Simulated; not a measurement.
**CH5BF2Ge: harmonic frequencies at the relaxed geometry from a Python script**

At which frequencies does CH5BF2Ge vibrate? Wanted for CH5BF2Ge: harmonic frequencies at the relaxed geometry. SMILES: FB(F)[CH2][GeH3].

All numbers are computed with an electronic-structure code through its Python package. Level of theory: PBE0/def2-SVP.

## 1. The structure

Bond lengths: F1–B2 1.513 Å, B2–F3 1.472 Å, B2–C4 1.618 Å, C4–Ge5 1.903 Å, C4–H6 1.174 Å, C4–H7 1.071 Å, Ge5–H8 1.574 Å, Ge5–H9 1.591 Å, Ge5–H10 1.550 Å. Angles (14 of 15 angles, heavy atoms first): F1–B2–F3 120.5°, F1–B2–C4 117.5°, F3–B2–C4 121.9°, B2–C4–Ge5 109.9°, B2–C4–H6 105.5°, B2–C4–H7 110.9°, Ge5–C4–H6 107.7°, Ge5–C4–H7 112.7°, C4–Ge5–H8 109.0°, C4–Ge5–H9 113.1°, C4–Ge5–H10 110.4°, H6–C4–H7 109.8°, H8–Ge5–H9 109.0°, H8–Ge5–H10 107.7°.

The script holds or builds the structure itself.

## 2. The code

File freq_ch5bf2ge.py:

```python
"""Vibrations and zero-point energy of CH5BF2Ge."""

import itertools
import warnings

import dft as az
from ase.data import atomic_numbers, covalent_radii
import numpy as np

warnings.simplefilter("ignore", az.DeckWarning)

system = (
    az.Crystal.molecule()
    .atom("F", (0.6236, -2.3434, 0.0097))
    .atom("B", (-0.4901, -1.426, -0.4447))
    .atom("F", (-1.8546, -1.9442, -0.6317))
    .atom("C", (-0.1028, 0.1072, -0.7857))
    .atom("Ge", (0.459, 1.0021, 0.7971))
    .atom("H", (-1.1001, 0.6103, -1.1457))
    .atom("H", (0.6283, 0.151, -1.5669))
    .atom("H", (1.7915, 0.343, 1.3141))
    .atom("H", (-0.6273, 0.9554, 1.9585))
    .atom("H", (0.7554, 2.4934, 0.4982))
)

job = (
    system.calculation()
    .basis(gaussian="def2-SVP")
    .functional("PBE0")
)
symbols = [site.symbol for site in system.cartesian_sites]
start = np.array([site.position_ang for site in system.cartesian_sites], dtype=float)
r = job.relax(force_tolerance=0.003).run().report
end = np.array(r["positions_ang"])

# pairs closer than 1.2 times the sum of covalent radii, before or after
radius = [covalent_radii[atomic_numbers[s]] for s in symbols]
span = lambda where, i, j: np.linalg.norm(where[i] - where[j])
bonded = [(i, j) for i, j in itertools.combinations(range(len(symbols)), 2) if min(span(start, i, j), span(end, i, j)) < 1.2 * (radius[i] + radius[j])]
print("pair        before    after (A)")
for i, j in bonded:
    print(f"{symbols[i]}{i}-{symbols[j]}{j}".ljust(10), f"{span(start, i, j):8.4f} {span(end, i, j):8.4f}")
for first, second in list(itertools.combinations(bonded, 2)):
    shared = set(first) & set(second)
    if shared and symbols[(j := shared.pop())] != "H":
        i, k = sorted((set(first) | set(second)) - {j})
        u, v = end[i] - end[j], end[k] - end[j]
        angle = np.degrees(np.arccos(np.clip(u @ v / np.linalg.norm(u) / np.linalg.norm(v), -1, 1)))
        print(f"final angle {symbols[i]}{i}-{symbols[j]}{j}-{symbols[k]}{k}: {angle:.2f} deg")

# same settings at the minimum
minimum = az.Crystal.molecule()
for symbol, place in zip(symbols, end):
    minimum = minimum.atom(symbol, place.tolist())
vibrating = (
    minimum.calculation()
    .basis(gaussian="def2-SVP")  # atom-centred Gaussian functions
    .functional("PBE0")
    .phonons(temperatures=(200, 600, 100))
)
vib = vibrating.run().report["vibrations"]
sums = vib["harmonic_sums"]
modes = [m["omega_inv_cm"] for m in sums["modes_at_gamma"] if m["rigid_motion"] == "no"]
print("frequencies (1/cm):", " ".join(f"{w:.0f}" for w in modes))
print("imaginary modes:", sum(w < 0 for w in modes), " zero-point energy:", round(sums["zero_point_energy_ev"], 4), "eV")
print("T (K)   F_vib (eV)   S_vib (meV/K)   C_vib (meV/K)")
for row in zip(sums["temperatures_k"], sums["vibrational_free_energy_ev"], vib["entropy_ev_per_k"], vib["heat_capacity_ev_per_k"]):
    print(f"{row[0]:6.1f} {row[1]:11.4f} {1000 * row[2]:13.4f} {1000 * row[3]:15.4f}")
```

## 3. What the engine is handed

The package turns the script's settings into the engine's input (first run):

```yaml
crystal:
  periodic: [false, false, false]
  atoms:
    - { symbol: F, position_ang: [0.6236, -2.3434, 0.0097] }
    - { symbol: B, position_ang: [-0.4901, -1.426, -0.4447] }
    - { symbol: F, position_ang: [-1.8546, -1.9442, -0.6317] }
    - { symbol: C, position_ang: [-0.1028, 0.1072, -0.7857] }
    - { symbol: Ge, position_ang: [0.459, 1.0021, 0.7971] }
    - { symbol: H, position_ang: [-1.1001, 0.6103, -1.1457] }
    - { symbol: H, position_ang: [0.6283, 0.151, -1.5669] }
    - { symbol: H, position_ang: [1.7915, 0.343, 1.3141] }
    - { symbol: H, position_ang: [-0.6273, 0.9554, 1.9585] }
    - { symbol: H, position_ang: [0.7554, 2.4934, 0.4982] }
basis:
  gaussian:
    orbitals: def2-SVP
hamiltonian:
  xc: pbe0
relax:
  f_tol: 0.003
```

## 4. Launch

Run with:

```console
$ python freq_ch5bf2ge.py
```

What it wrote:

```text
pair        before    after (A)
F0-B1        1.5128   1.3245
B1-F2        1.4715   1.3245
B1-C3        1.6177   1.5480
C3-Ge4       1.9031   1.9741
C3-H5        1.1736   1.1000
C3-H6        1.0708   1.1000
Ge4-H7       1.5739   1.5388
Ge4-H8       1.5909   1.5387
Ge4-H9       1.5496   1.5388
final angle F0-B1-F2: 115.85 deg
final angle F0-B1-C3: 122.06 deg
final angle F2-B1-C3: 122.06 deg
final angle B1-C3-Ge4: 110.83 deg
final angle B1-C3-H5: 111.56 deg
final angle B1-C3-H6: 111.56 deg
final angle Ge4-C3-H5: 106.50 deg
final angle Ge4-C3-H6: 106.51 deg
final angle C3-Ge4-H7: 109.81 deg
final angle C3-Ge4-H8: 109.82 deg
final angle C3-Ge4-H9: 108.90 deg
final angle H5-C3-H6: 109.63 deg
final angle H7-Ge4-H8: 109.36 deg
final angle H7-Ge4-H9: 109.47 deg
final angle H8-Ge4-H9: 109.47 deg
frequencies (1/cm): 35 87 105 340 453 497 536 563 725 795 821 845 889 891 1015 1063 1332 1431 1433 2163 2167 2169 3102 3181
imaginary modes: 0  zero-point energy: 1.6515 eV
T (K)   F_vib (eV)   S_vib (meV/K)   C_vib (meV/K)
 200.0      1.5981        0.5253          0.4855
 300.0      1.5333        0.7716          0.7440
 400.0      1.4438        1.0170          0.9644
 500.0      1.3302        1.2518          1.1393
 600.0      1.1939        1.4722          1.2783
```

Wall time 10 min (1 thread of Arm Neoverse N1, shared host); peak memory 0.36 GiB.

## 5. What changed from run to run

The engine's inputs for the other runs:

Run 2, against run 1:

```diff
@@ -4,10 +4,10 @@
-    - { symbol: F, position_ang: [0.6236, -2.3434, 0.0097] }
-    - { symbol: B, position_ang: [-0.4901, -1.426, -0.4447] }
-    - { symbol: F, position_ang: [-1.8546, -1.9442, -0.6317] }
-    - { symbol: C, position_ang: [-0.1028, 0.1072, -0.7857] }
-    - { symbol: Ge, position_ang: [0.459, 1.0021, 0.7971] }
-    - { symbol: H, position_ang: [-1.1001, 0.6103, -1.1457] }
-    - { symbol: H, position_ang: [0.6283, 0.151, -1.5669] }
-    - { symbol: H, position_ang: [1.7915, 0.343, 1.3141] }
-    - { symbol: H, position_ang: [-0.6273, 0.9554, 1.9585] }
-    - { symbol: H, position_ang: [0.7554, 2.4934, 0.4982] }
+    - { symbol: F, position_ang: [0.4732940333231015, -2.3811978732682544, -0.5010785602483624] }
+    - { symbol: B, position_ang: [-0.45008078597057344, -1.4320451055715753, -0.47496271318081146] }
+    - { symbol: F, position_ang: [-1.6659332534151838, -1.8188871526449384, -0.11967477753583891] }
+    - { symbol: C, position_ang: [-0.11931127970217724, 0.04534748659285235, -0.797682209047437] }
+    - { symbol: Ge, position_ang: [0.4233016419710417, 1.0156133648626193, 0.8336827843353611] }
+    - { symbol: H, position_ang: [-0.9941108491619856, 0.5766537283593499, -1.2007439843926278] }
+    - { symbol: H, position_ang: [0.720226784077185, 0.12677696848014508, -1.5037420272551891] }
+    - { symbol: H, position_ang: [1.6754218390268156, 0.3576550840615132, 1.4395234777780839] }
+    - { symbol: H, position_ang: [-0.7190897395080978, 0.9834629956667414, 1.864045206844111] }
+    - { symbol: H, position_ang: [0.7391816093598742, 2.4754205034615477, 0.46353280270271063] }
@@ -19,2 +19,5 @@
-relax:
-  f_tol: 0.003
+phonons:
+  temperatures:
+    t_min: 200.0
+    t_max: 600.0
+    t_step: 100.0
```

## 6. What each run gave

The 2 runs, in the order started:

```csv
run,kind of run,energy from run 1 (eV),SCF cycles in all,CPU time (s)
1,relaxation,0.0000,145,200
2,phonons,0.0000,359,410
```

## 7. Path of the relaxation of run 1

Step by step:

```csv
step,E - E(step 1) (eV),largest force component (eV/Å)
1,0.0000,4.6981
2,-0.8191,3.6847
3,-1.0987,3.1229
4,-1.3377,0.4122
5,-1.3282,0.4200
6,-1.3577,0.1308
7,-1.3621,0.0396
8,-1.3628,0.0148
9,-1.3627,0.1608
10,-1.3633,0.0171
11,-1.3628,0.1187
12,-1.3634,0.0509
13,-1.3634,0.0593
14,-1.3635,0.0341
15,-1.3635,0.0015
16,-1.3636,0.0021
17,-1.3636,0.0031
18,-1.3636,0.0010
```

Step 1 is the start. Steps 5, 9, 11 were tried and not accepted.

Before: Bond lengths: F1–B2 1.513 Å, B2–F3 1.472 Å, B2–C4 1.618 Å, C4–Ge5 1.903 Å, C4–H6 1.174 Å, C4–H7 1.071 Å, Ge5–H8 1.574 Å, Ge5–H9 1.591 Å, Ge5–H10 1.550 Å. Angles (14 of 15 angles, heavy atoms first): F1–B2–F3 120.5°, F1–B2–C4 117.5°, F3–B2–C4 121.9°, B2–C4–Ge5 109.9°, B2–C4–H6 105.5°, B2–C4–H7 110.9°, Ge5–C4–H6 107.7°, Ge5–C4–H7 112.7°, C4–Ge5–H8 109.0°, C4–Ge5–H9 113.1°, C4–Ge5–H10 110.4°, H6–C4–H7 109.8°, H8–Ge5–H9 109.0°, H8–Ge5–H10 107.7°.

After: Bond lengths: F1–B2 1.324 Å, B2–F3 1.324 Å, B2–C4 1.548 Å, C4–Ge5 1.974 Å, C4–H6 1.100 Å, C4–H7 1.100 Å, Ge5–H8 1.539 Å, Ge5–H9 1.539 Å, Ge5–H10 1.539 Å. Angles (14 of 15 angles, heavy atoms first): F1–B2–F3 115.8°, F1–B2–C4 122.1°, F3–B2–C4 122.1°, B2–C4–Ge5 110.8°, B2–C4–H6 111.6°, B2–C4–H7 111.6°, Ge5–C4–H6 106.5°, Ge5–C4–H7 106.5°, C4–Ge5–H8 109.8°, C4–Ge5–H9 109.8°, C4–Ge5–H10 108.9°, H6–C4–H7 109.6°, H8–Ge5–H9 109.4°, H8–Ge5–H10 109.5°.

## 8. Harmonic frequencies

Frequencies (cm⁻¹; negative: imaginary): 35, 87, 105, 340, 453, 497, 536, 563, 725, 795, 821, 845, 889, 891, 1015, 1063, 1332, 1431, 1433, 2163, 2167, 2169, 3102, 3181.

## 9. Outcome

| quantity | value |
| --- | --- |
| runs compared | 2 |
| moves of the relaxation of run 1 | 14 |
| energy gained in run 1 | 1.364 eV |
| last largest force component of run 1 | 0.0010 eV/Å |
| highest frequency | 3181 cm⁻¹ |
| imaginary modes | 0 |
| zero-point energy | 1.652 eV |

In words: Run 1: After 14 moves the largest shift is 0.560 Å, of atom 3 (F). All frequencies are real, so the geometry is a minimum. The values are harmonic; measured fundamentals also hold anharmonic shifts, mostly downward for stretches. The frequencies are harmonic and unscaled, in a modest basis.
